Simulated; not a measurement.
# HfAl5N6: what a guessed cell relaxes into, part 3 of 4

The task: take a trial cell of HfAl5N6 to zero force and stress.

DFT PBE, scalar-relativistic, plane waves, PAW. Earlier steps stand in the parts before.

## Step 4: Full relaxation

The end of the coarse run is made exact in the group found at a tolerance of 0.06 Å and reduced to its primitive cell.

The input, input.yaml:

```yaml
crystal:
  lattice:
    - [2.9770094364, 0.0, 0.0]
    - [0.0, 2.9770094364, 0.0]
    - [0.0, 0.0, 12.5198637951]
  atoms:
    - { symbol: Hf, position: [0.0, 0.0, 0.0] }
    - { symbol: Al, position: [0.5, 0.5, 0.1817902332] }
    - { symbol: Al, position: [0.0, 0.0, 0.3415428612] }
    - { symbol: Al, position: [0.5, 0.5, 0.5] }
    - { symbol: Al, position: [0.0, 0.0, 0.6584571388] }
    - { symbol: Al, position: [0.5, 0.5, 0.8182097668] }
    - { symbol: "N", position: [0.0, 0.0, 0.1832477517] }
    - { symbol: "N", position: [0.5, 0.5, 0.3411487617] }
    - { symbol: "N", position: [0.0, 0.0, 0.5] }
    - { symbol: "N", position: [0.5, 0.5, 0.6588512383] }
    - { symbol: "N", position: [0.0, 0.0, 0.8167522483] }
    - { symbol: "N", position: [0.5, 0.5, 0.0] }
basis:
  ecutwfc: 420
kpoints:
  mp_grid: { grid: [12, 12, 4] }
hamiltonian:
  xc: pbe
scf:
  occupations: { method: gaussian, width: 0.1 }
output:
  forces: true
  stress: true
  eigenvalues: true
relax:
  adjacent_minimum: "off"
  f_tol: 0.01
  max_steps: 80
  cell: { stress_tol: 0.05 }
```

On the command line:

```bash
$ dft run input.yaml --threads 1 --pin off --max-ram 2560MiB --backend cpu --events-out ev --progress --plain --runs-dir out
```

Standard output:

```text
Warning: RAYON_NUM_THREADS=1 ignored (pool sized by the plan → 1); use --threads N
Engine: dft, x86_64-unknown-linux-gnu
Pseudopotentials: kind: paw
Pseudopotential: Hf, paw, valence charge 26, recommended cutoff 420 eV (normal), Hf.paw
Pseudopotential: Al, paw, valence charge 3, recommended cutoff 420 eV (normal), Al.paw
Pseudopotential: N, paw, valence charge 5, recommended cutoff 420 eV (normal), N.paw
Functional definition: PBE
  parameter kappa = 0.804
  parameter beta = 0.06672455060314922
  exchange = pbe_x(kappa = kappa, mu = beta*pi^2/3)
  correlation = pbe_c(beta = beta)
Crystal: 12 atoms, lattice volume = 110.958 Å³
Basis set: ecut = 420 eV, 2109 PW (Γ), exchange–correlation on 40×40×180 points (8 copies of the dense FFT grid, shifted against one another)
Bands: 48, of which v1, the nominal top of the filled ones, is band 36 counted from 1 (35 counted from 0)
Symmetry: 16 space group operations
Space group: P4/mmm (ITA 123), of the structure as read, at distance tolerance 4.8e-5 Å
k-points: 84 of 576
Non-local potential: Hf, projectors of the file, l = 0: 3, l = 1: 2, l = 2: 2, l = 3: 3
Non-local potential: Al, projectors of the file, l = 0: 2, l = 1: 2, l = 2: 1
Non-local potential: N, projectors of the file, l = 0: 2, l = 1: 2, l = 2: 1
PAW form: soft (Blöchl's): semilocal exchange-correlation on the pseudo side does not see the compensation charge
PAW one-centre angular grid: Hf, 590 points (default); XC on 64 Gauss nodes
PAW one-centre angular grid: Al, 110 points (default); XC on 64 Gauss nodes
PAW one-centre angular grid: N, 110 points (default); XC on 64 Gauss nodes
Initial density: superposition of atomic densities (neutral atoms: chi_scale 0, normalization atom), corrected by the library's trained network
Initial wavefunctions: pseudopotential atomic-orbital guess
Functional: x = pbe(κ = 0.804, μ = 0.2195149727645171), c = pbe(β = 0.06672455060314922)
SCF iter   1: F=—  HF=-20726.472670 eV  |F-HF|=—  |Δ(HF+E_count)|=         —  Δρ=6.08e-3  dr2=3.49e-1  ethr=1.77e-3  ⟨swp⟩=10.9  Hψ=19846  notcnv=0  defer=53
preconditioner: auto → Kerker (q_TF=auto, 2.533 Å⁻¹)  [metal: Δε(μ)=0.019 eV  Ē_g=13.811 eV  σ=0.100 eV  W_gap=0.11  n_scr=30 (ndim 8)  ℏωp=28.0 eV  f_vac=0.000  D(μ)=1.94/eV (n_scr^D=6)]
SCF iter   2: F=—  HF=-20726.449222 eV  |F-HF|=—  |Δ(HF+E_count)|=   2.34e-2  Δρ=4.11e-3  dr2=2.30e-1  ethr=4.91e-4  ⟨swp⟩=1.0  Hψ=4708  notcnv=0  defer=80
SCF iter   3: F=—  HF=-20726.424047 eV  |F-HF|=—  |Δ(HF+E_count)|=   2.52e-2  Δρ=2.25e-3  dr2=9.95e-2  ethr=3.23e-4  ⟨swp⟩=2.0  Hψ=4147  notcnv=0  defer=80
SCF iter   4: F=—  HF=-20726.410800 eV  |F-HF|=—  |Δ(HF+E_count)|=   1.32e-2  Δρ=1.70e-3  dr2=4.00e-2  ethr=1.40e-4  ⟨swp⟩=2.1  Hψ=6315  notcnv=0  defer=359
SCF iter   5: F=—  HF=-20726.406139 eV  |F-HF|=—  |Δ(HF+E_count)|=   4.66e-3  Δρ=1.14e-3  dr2=1.63e-2  ethr=5.63e-5  ⟨swp⟩=1.3  Hψ=3856  notcnv=0  defer=407
SCF iter   6: F=—  HF=-20726.403169 eV  |F-HF|=—  |Δ(HF+E_count)|=   2.97e-3  Δρ=7.02e-4  dr2=4.29e-3  ethr=2.29e-5  ⟨swp⟩=2.2  Hψ=5448  notcnv=0  defer=407
SCF iter   7: F=—  HF=-20726.402318 eV  |F-HF|=—  |Δ(HF+E_count)|=   8.51e-4  Δρ=4.75e-4  dr2=9.63e-4  ethr=6.04e-6  ⟨swp⟩=2.1  Hψ=6608  notcnv=0  defer=417
SCF iter   8: F=—  HF=-20726.402070 eV  |F-HF|=—  |Δ(HF+E_count)|=   2.48e-4  Δρ=2.11e-4  dr2=9.51e-5  ethr=1.36e-6  ⟨swp⟩=2.2  Hψ=6132  notcnv=0  defer=411
SCF iter   9: F=—  HF=-20726.402042 eV  |F-HF|=—  |Δ(HF+E_count)|=   2.79e-5  Δρ=7.94e-5  dr2=1.94e-5  ethr=1.34e-7  ⟨swp⟩=2.0  Hψ=6729  notcnv=0  defer=423
SCF iter  10: F=—  HF=-20726.402037 eV  |F-HF|=—  |Δ(HF+E_count)|=   5.21e-6  Δρ=3.84e-5  dr2=2.53e-6  ethr=2.74e-8  ⟨swp⟩=2.1  Hψ=5164  notcnv=0  defer=423
SCF iter  11: F=—  HF=-20726.402037 eV  |F-HF|=—  |Δ(HF+E_count)|=   3.89e-7  Δρ=1.99e-5  dr2=6.89e-7  ethr=3.56e-9  ⟨swp⟩=2.0  Hψ=6554  notcnv=0  defer=423
SCF iter  12: F=—  HF=-20726.402036 eV  |F-HF|=—  |Δ(HF+E_count)|=   1.10e-7  Δρ=7.14e-6  dr2=1.03e-7  ethr=9.71e-10  ⟨swp⟩=2.0  Hψ=5811  notcnv=0  defer=423
SCF iter  13: F=—  HF=-20726.402036 eV  |F-HF|=—  |Δ(HF+E_count)|=   5.45e-8  Δρ=3.37e-6  dr2=4.08e-8  ethr=1.41e-10  ⟨swp⟩=14.3  Hψ=19536  notcnv=0
SCF iter  14: F=-20726.402036 eV  HF=-20726.402036 eV  |F-HF|=2.39e-8  |Δ(HF+E_count)|=   2.83e-8  Δρ=1.89e-6  dr2=1.79e-8  ethr=5.75e-11  ⟨swp⟩=4.1  Hψ=11631  notcnv=0
SCF 1 converged in 14 iterations: F = -20726.402036 eV  dr2 = 1.79e-8
relax step   1: F+E_penalty+E_count = -20726.40203633 eV  Δ(F+E_penalty+E_count) = +0.000e0 eV  max|allowed force component| = 2.277e-2 eV/Å  Δτ_max = 0.0000 Å  P = +0.147 GPa  Ω = 110.958 Å³  (14 SCF iters, dr2 threshold 1.00e-7 eV, accepted)
Crystal: 12 atoms, lattice volume = 110.975 Å³
Initial density: handed on by an earlier stage of this run
Initial wavefunctions: those handed on with the density
iter 1 solved again at ethr=5.40e-8 eV; its pass at ethr=3.10e-3 eV (dr2=3.84e-5 eV) is discarded
SCF iter   1: F=—  HF=-20726.402210 eV  |F-HF|=—  |Δ(HF+E_count)|=         —  Δρ=1.90e-4  dr2=4.02e-5  ethr=5.40e-8  ⟨swp⟩=2.0  Hψ=15907  notcnv=0
preconditioner: auto → Kerker (q_TF=auto, 2.533 Å⁻¹)  [metal: Δε(μ)=0.017 eV  Ē_g=13.738 eV  σ=0.100 eV  W_gap=0.09  n_scr=30 (ndim 8)  ℏωp=28.0 eV  f_vac=0.000  D(μ)=1.96/eV (n_scr^D=6)]
SCF iter   2: F=—  HF=-20726.402194 eV  |F-HF|=—  |Δ(HF+E_count)|=   1.60e-5  Δρ=1.10e-4  dr2=1.49e-5  ethr=5.40e-8  ⟨swp⟩=2.2  Hψ=5339  notcnv=0
SCF iter   3: F=—  HF=-20726.402190 eV  |F-HF|=—  |Δ(HF+E_count)|=   4.05e-6  Δρ=3.08e-5  dr2=2.87e-6  ethr=2.10e-8  ⟨swp⟩=2.5  Hψ=6525  notcnv=0
SCF iter   4: F=—  HF=-20726.402190 eV  |F-HF|=—  |Δ(HF+E_count)|=   3.33e-7  Δρ=1.01e-5  dr2=1.47e-6  ethr=4.04e-9  ⟨swp⟩=1.9  Hψ=4582  notcnv=0
SCF iter   5: F=—  HF=-20726.402190 eV  |F-HF|=—  |Δ(HF+E_count)|=   9.76e-8  Δρ=7.80e-6  dr2=7.58e-7  ethr=2.07e-9  ⟨swp⟩=2.0  Hψ=4601  notcnv=0
SCF iter   6: F=—  HF=-20726.402190 eV  |F-HF|=—  |Δ(HF+E_count)|=   1.14e-7  Δρ=6.03e-6  dr2=3.45e-7  ethr=1.07e-9  ⟨swp⟩=2.0  Hψ=4999  notcnv=0
SCF iter   7: F=-20726.402190 eV  HF=-20726.402190 eV  |F-HF|=3.72e-8  |Δ(HF+E_count)|=   7.14e-8  Δρ=3.70e-6  dr2=4.07e-8  ethr=2.87e-10  ⟨swp⟩=5.4  Hψ=13909  notcnv=0
the search or the solves at the SCF's close seem to have found levels that the self-consistency loop had missed (the run counts 1). By its estimate they hold under 1e-12 electrons; where the run keeps them, the occupations were computed again with them
SCF 2 converged in 7 iterations: F = -20726.402190 eV  dr2 = 4.07e-8
relax step   2: F+E_penalty+E_count = -20726.40218958 eV  Δ(F+E_penalty+E_count) = -1.533e-4 eV  max|allowed force component| = 1.812e-2 eV/Å  Δτ_max = 0.0018 Å  P = +0.089 GPa  Ω = 110.975 Å³  energy of the carried Pulay correction = -5.651e-5 eV  (7 SCF iters, dr2 threshold 2.04e-7 eV, accepted)
Crystal: 12 atoms, lattice volume = 111.013 Å³
iter 1 solved again at ethr=1.37e-7 eV; its pass at ethr=3.10e-3 eV (dr2=9.73e-5 eV) is discarded
SCF iter   1: F=—  HF=-20726.402201 eV  |F-HF|=—  |Δ(HF+E_count)|=         —  Δρ=2.30e-4  dr2=1.05e-4  ethr=1.37e-7  ⟨swp⟩=2.1  Hψ=15854  notcnv=0
preconditioner: auto → Kerker (q_TF=auto, 2.532 Å⁻¹)  [metal: Δε(μ)=0.015 eV  Ē_g=13.735 eV  σ=0.100 eV  W_gap=0.09  n_scr=30 (ndim 8)  ℏωp=28.0 eV  f_vac=0.000  D(μ)=1.98/eV (n_scr^D=6)]
SCF iter   2: F=—  HF=-20726.402190 eV  |F-HF|=—  |Δ(HF+E_count)|=   1.08e-5  Δρ=1.28e-4  dr2=5.69e-5  ethr=1.37e-7  ⟨swp⟩=1.0  Hψ=4035  notcnv=0
SCF iter   3: F=—  HF=-20726.402176 eV  |F-HF|=—  |Δ(HF+E_count)|=   1.43e-5  Δρ=4.78e-5  dr2=2.51e-5  ethr=8.02e-8  ⟨swp⟩=2.5  Hψ=6608  notcnv=0
SCF iter   4: F=—  HF=-20726.402173 eV  |F-HF|=—  |Δ(HF+E_count)|=   2.40e-6  Δρ=2.68e-5  dr2=1.19e-5  ethr=3.54e-8  ⟨swp⟩=1.1  Hψ=4046  notcnv=0
SCF iter   5: F=—  HF=-20726.402172 eV  |F-HF|=—  |Δ(HF+E_count)|=   1.02e-6  Δρ=2.20e-5  dr2=5.33e-6  ethr=1.67e-8  ⟨swp⟩=2.0  Hψ=4620  notcnv=0
SCF iter   6: F=—  HF=-20726.402171 eV  |F-HF|=—  |Δ(HF+E_count)|=   1.27e-6  Δρ=1.61e-5  dr2=1.18e-6  ethr=7.51e-9  ⟨swp⟩=2.2  Hψ=6343  notcnv=0
SCF iter   7: F=—  HF=-20726.402171 eV  |F-HF|=—  |Δ(HF+E_count)|=   2.32e-7  Δρ=8.62e-6  dr2=3.07e-7  ethr=1.66e-9  ⟨swp⟩=2.1  Hψ=6032  notcnv=0
SCF iter   8: F=-20726.402171 eV  HF=-20726.402171 eV  |F-HF|=2.51e-8  |Δ(HF+E_count)|=   5.35e-8  Δρ=2.79e-6  dr2=2.92e-8  ethr=1.10e-10  ⟨swp⟩=4.5  Hψ=15792  notcnv=0
the search or the solves at the SCF's close seem to have found levels that the self-consistency loop had missed (the run counts 1). By its estimate they hold under 1e-12 electrons; where the run keeps them, the occupations were computed again with them
SCF 3 converged in 8 iterations: F = -20726.402171 eV  dr2 = 2.92e-8
relax step   3: F+E_penalty+E_count = -20726.40217073 eV  Δ(F+E_penalty+E_count) = +1.885e-5 eV  max|allowed force component| = 3.713e-3 eV/Å  Δτ_max = 0.0024 Å  P = -0.020 GPa  Ω = 111.013 Å³  energy of the carried Pulay correction = -1.822e-4 eV  (8 SCF iters, dr2 threshold 7.78e-8 eV, accepted)
Initial wavefunctions: pseudopotential atomic-orbital guess (no wavefunctions were taken with the density)
iter 1 solved again at ethr=4.85e-8 eV; its pass at ethr=3.10e-3 eV (dr2=3.44e-5 eV) is discarded
SCF iter   1: F=—  HF=-20726.402306 eV  |F-HF|=—  |Δ(HF+E_count)|=         —  Δρ=1.26e-5  dr2=2.10e-7  ethr=4.85e-8  ⟨swp⟩=3.5  Hψ=30730  notcnv=0
preconditioner: auto → Kerker (q_TF=auto, 2.532 Å⁻¹)  [metal: Δε(μ)=0.016 eV  Ē_g=13.737 eV  σ=0.100 eV  W_gap=0.09  n_scr=30 (ndim 8)  ℏωp=28.0 eV  f_vac=0.000  D(μ)=1.99/eV (n_scr^D=6)]
SCF iter   2: F=—  HF=-20726.402308 eV  |F-HF|=—  |Δ(HF+E_count)|=   1.96e-6  Δρ=7.27e-6  dr2=3.51e-8  ethr=2.96e-10  ⟨swp⟩=2.5  Hψ=7386  notcnv=0
SCF iter   3: F=—  HF=-20726.402308 eV  |F-HF|=—  |Δ(HF+E_count)|=   4.90e-9  Δρ=4.44e-6  dr2=1.60e-8  ethr=4.95e-11  ⟨swp⟩=1.8  Hψ=5929  notcnv=0
SCF iter   4: F=—  HF=-20726.402308 eV  |F-HF|=—  |Δ(HF+E_count)|=   5.97e-9  Δρ=8.46e-7  dr2=4.39e-9  ethr=2.26e-11  ⟨swp⟩=2.5  Hψ=6940  notcnv=0
SCF iter   5: F=—  HF=-20726.402308 eV  |F-HF|=—  |Δ(HF+E_count)|=  9.75e-10  Δρ=1.23e-6  dr2=2.42e-9  ethr=6.19e-12  ⟨swp⟩=2.0  Hψ=6354  notcnv=0
SCF iter   6: F=—  HF=-20726.402308 eV  |F-HF|=—  |Δ(HF+E_count)|=  7.71e-10  Δρ=1.15e-6  dr2=1.59e-9  ethr=3.41e-12  ⟨swp⟩=2.0  Hψ=5518  notcnv=0
SCF iter   7: F=—  HF=-20726.402308 eV  |F-HF|=—  |Δ(HF+E_count)|=  3.27e-10  Δρ=6.01e-7  dr2=7.62e-10  ethr=2.25e-12  ⟨swp⟩=1.0  Hψ=4032  notcnv=0
SCF iter   8: F=—  HF=-20726.402308 eV  |F-HF|=—  |Δ(HF+E_count)|=  1.09e-11  Δρ=4.21e-7  dr2=4.06e-10  ethr=1.07e-12  ⟨swp⟩=1.0  Hψ=4032  notcnv=0
SCF iter   9: F=—  HF=-20726.402308 eV  |F-HF|=—  |Δ(HF+E_count)|=  1.09e-11  Δρ=2.36e-7  dr2=1.51e-10  ethr=1.00e-12  ⟨swp⟩=1.0  Hψ=4032  notcnv=0
SCF iter  10: F=-20726.402308 eV  HF=-20726.402308 eV  |F-HF|=2.18e-11  |Δ(HF+E_count)|=  1.46e-11  Δρ=5.05e-8  dr2=7.53e-12  ethr=1.00e-12  ⟨swp⟩=5.4  Hψ=11979  notcnv=0
SCF 4 converged in 10 iterations: F = -20726.402308 eV  dr2 = 7.53e-12
relax step   4: F+E_penalty+E_count = -20726.40230758 eV  Δ(F+E_penalty+E_count) = -1.368e-4 eV  max|allowed force component| = 3.723e-3 eV/Å  Δτ_max = 0.0000 Å  P = -0.017 GPa  Ω = 111.013 Å³  stress off target by 4.58e-2 GPa  SCF on the basis re-selected at this cell (its energy is not comparable with the rows above)  (10 SCF iters)
basis re-selected at this cell: Δ(F+E_penalty+E_count) = -1.368e-4 eV, ΔP = +0.003 GPa vs the last step (what re-selecting the basis moved, of the pressure what is left beyond the Pulay correction that the steps carried, after the strain that the cell walked since its last selection, with what the two solves' SCF thresholds leave and, on support functions, any second-order correction that the steps lacked; it is no measure of the basis error at this ecutwfc). This SCF's stress stands 4.58e-2 GPa from its target on what of the cell is left free (relax.cell.stress_tol is 5.00e-2 GPa) and its largest allowed force component is 3.72e-3 eV/Å (relax.f_tol is 1.00e-2 eV/Å): within both
SCF converged after 10 iterations
Free energy (F): -20726.402308 eV
Harris-Foulkes:  -20726.402308 eV  (|F-HF|=2.18e-11)
Internal energy: -20726.392349 eV  (E = F + TS)
E sigma→0 (E₀):  -20726.397328 eV
Entropy (-TS):   -0.009959 eV (-0.830 meV/atom)
Fermi energy:    15.742016 eV
--- Per-component energies (eV) ---
  E_band       = 186.852425
  E_kinetic    = 1363.337973
  E_local      = -13063.308094  (includes V_loc(G=0)·N_el)
  E_nonlocal   = -927.869670
  E_hartree    = 6209.676684
  E_xc         = -874.994195
  E_vxc        = -891.036399  (∫ρ·V_xc dr)
  E_paw        = -10029.257254  (= ΣΔE_a)
  E_vpaw       = 1286.374467  (= ΣTr[D̂ρ^β])
  E_aug_tail   = 0.000574  (compensation charges beyond the density's cutoff)
  E_ewald      = -3403.978367
  E_smearing   = -0.009959  (= −TS)
  E_closure    = -0.000000  (closes the sum)
  Σ components = -20726.402308   (vs F -20726.402308, Δ=0.00e0)
--- Forces (eV/Å), atoms counted from 1 ---
  atom   1  Hf     0.00000000     0.00000000     0.00000000
  atom   2  Al     0.00000000     0.00000000     0.00372274
  atom   3  Al     0.00000000     0.00000000     0.00223068
  atom   4  Al     0.00000000     0.00000000     0.00000000
  atom   5  Al     0.00000000     0.00000000    -0.00223068
  atom   6  Al     0.00000000     0.00000000    -0.00372274
  atom   7  N      0.00000000     0.00000000    -0.00262783
  atom   8  N      0.00000000     0.00000000     0.00022051
  atom   9  N     -0.00000000     0.00000000     0.00000000
  atom  10  N      0.00000000     0.00000000    -0.00022051
  atom  11  N      0.00000000     0.00000000     0.00262783
  atom  12  N     -0.00000000    -0.00000000     0.00000000
  max |Σ_I F_I| component: 4.34e-19 eV/Å
--- Stress (GPa, compression-positive) ---
       -0.002010       0.000000       0.000000
        0.000000      -0.002010       0.000000
        0.000000       0.000000      -0.045782
  P = ⅓ Tr σ = -0.0166 GPa (-0.166 kbar)
--- Band table (eV; the first three rows and the last of 84) ---
  k-point 0: bands = ["-46.8869", "-15.9352", "-15.4199", "-15.4199", "-4.1506", "-3.4750", "-2.9925", "-1.8567", "-1.3882", "-0.4724", "3.2106", "3.2228", "3.2228", "3.2804", "3.3319", "3.3373", "3.3373", "6.3207", "7.1804", "7.8520", "9.8972", "9.8972", "9.9487", "10.2254", "10.2348", "10.2348", "10.9291", "10.9291", "11.6964", "11.6964", "12.2828", "12.3260", "12.3260", "12.5078", "12.7212", "12.7212", "16.1860", "16.9892", "17.9371", "17.9938", "18.2403", "18.2403", "18.5986", "18.6148", "19.0196", "19.3135", "20.2002", "20.5330"]
  k-point 1: bands = ["-46.8869", "-15.9352", "-15.4199", "-15.4199", "-4.1269", "-3.5892", "-2.8019", "-2.0566", "-1.2817", "-0.4768", "3.2110", "3.2228", "3.2228", "3.2804", "3.3319", "3.3373", "3.3373", "6.2817", "7.1494", "8.0759", "9.3469", "9.8866", "9.8866", "10.2649", "10.2649", "10.8465", "10.8933", "10.8933", "11.7038", "11.7038", "12.0735", "12.3809", "12.3809", "12.5078", "12.6747", "12.6747", "16.3207", "17.0420", "17.7022", "17.9571", "18.2441", "18.2441", "18.6417", "18.7256", "18.9157", "19.3135", "19.9751", "20.7801"]
  k-point 2: bands = ["-46.8869", "-15.9352", "-15.4199", "-15.4199", "-4.0978", "-3.6801", "-2.5251", "-2.3398", "-1.2066", "-0.4816", "3.2113", "3.2229", "3.2229", "3.2804", "3.3319", "3.3373", "3.3373", "6.2444", "7.1285", "8.4467", "8.8410", "9.8765", "9.8765", "10.2959", "10.2959", "10.8562", "10.8562", "11.4800", "11.5968", "11.7102", "11.7102", "12.4662", "12.4662", "12.5078", "12.5977", "12.5977", "16.5300", "16.9287", "17.7835", "17.9267", "18.1942", "18.2480", "18.2480", "18.8533", "19.1364", "19.3135", "19.7656", "20.9638"]
  k-point 83: bands = ["-46.7822", "-16.2022", "-16.2022", "-15.7158", "-1.6070", "-0.5263", "-0.5199", "-0.5097", "-0.4211", "-0.2498", "3.2302", "3.2358", "3.2358", "3.3126", "3.3479", "3.3479", "3.3524", "5.8028", "5.8028", "6.4026", "6.4026", "7.1918", "7.1918", "8.5798", "8.5798", "8.6435", "8.7679", "9.4112", "9.5380", "9.6937", "9.7865", "9.7865", "10.3233", "11.4527", "11.4527", "14.5958", "14.5958", "16.1503", "17.1419", "17.8734", "18.9129", "18.9129", "18.9287", "19.4714", "21.9818", "21.9818", "22.1204", "22.3262"]
--- Relaxed structure (3 steps of the walk, 3 accepted, 1 SCFs on fresh bases) ---
  F+E_penalty+E_count = -20726.40230758 eV   max|allowed force component| = 3.723e-3 eV/Å   (the final SCF, on the basis selected at the relaxed cell)
  cell:  # Å, volume = 111.0134 Å³
    - [2.9790988607846587, 0.0, 0.0]
    - [0.0, 2.9790988607846587, 0.0]
    - [0.0, 0.0, 12.508504510894271]
  atoms:
    - { symbol: Hf, position: [-8.904035468257403e-37, -4.606670234870792e-39, 7.216546642929117e-22] }
    - { symbol: Al, position: [0.5, 0.5, 0.18146246649856224] }
    - { symbol: Al, position: [3.099630972320205e-37, 3.290478739193424e-39, 0.34143409200820196] }
    - { symbol: Al, position: [0.5, 0.5, 0.49999999999999994] }
    - { symbol: Al, position: [2.9416879928389205e-37, -9.147530894957717e-38, 0.6585659079917979] }
    - { symbol: Al, position: [0.5, 0.5, 0.8185375335014378] }
    - { symbol: N, position: [1.362258198026077e-37, 3.487907463545029e-38, 0.1830345872868469] }
    - { symbol: N, position: [0.5, 0.5, 0.3410141478896439] }
    - { symbol: N, position: [4.521117787651764e-37, -1.2306390484583403e-37, 0.49999999999999994] }
    - { symbol: N, position: [0.5, 0.5, 0.6589858521103562] }
    - { symbol: N, position: [1.362258198026077e-37, 3.290478739193424e-39, 0.816965412713153] }
    - { symbol: N, position: [0.5, 0.5, 7.216546642929117e-22] }
```

Run time: 4.4 min. Hardware: 1 thread of Intel Xeon at 2.50GHz (Skylake/Cascade Lake), shared host; peak memory 0.64 GiB.

The steps of the relaxation:

```csv
step,energy from step 1 (eV/cell),largest force component (eV/Å),pressure (GPa),volume (Å³)
1,0.0000,0.0228,0.15,110.96
2,-0.0002,0.0181,0.09,110.98
3,-0.0001,0.0037,-0.02,111.01
4,-0.0003,0.0037,-0.02,111.01
```

Step 1 is the start. Step 4 repeats the geometry before it on a plane-wave basis chosen anew for that cell, so its energy need not be comparable with the rows above.

|  | before | after | change |
| --- | --- | --- | --- |
| a (Å) | 2.977 | 2.979 | +0.1 % |
| b (Å) | 2.977 | 2.979 | +0.1 % |
| c (Å) | 12.520 | 12.509 | -0.1 % |
| volume (Å³/atom) | 9.25 | 9.25 | 0.0 % |
| shortest distance (Å) | 1.982 | 1.981 | 0.0 % |
| space group (0.01 Å) | P4/mmm | P4/mmm | same |

Forces and stress were held to the start's 16 operations: a distortion of lower symmetry was not tested.

[end of part 3 of 4]
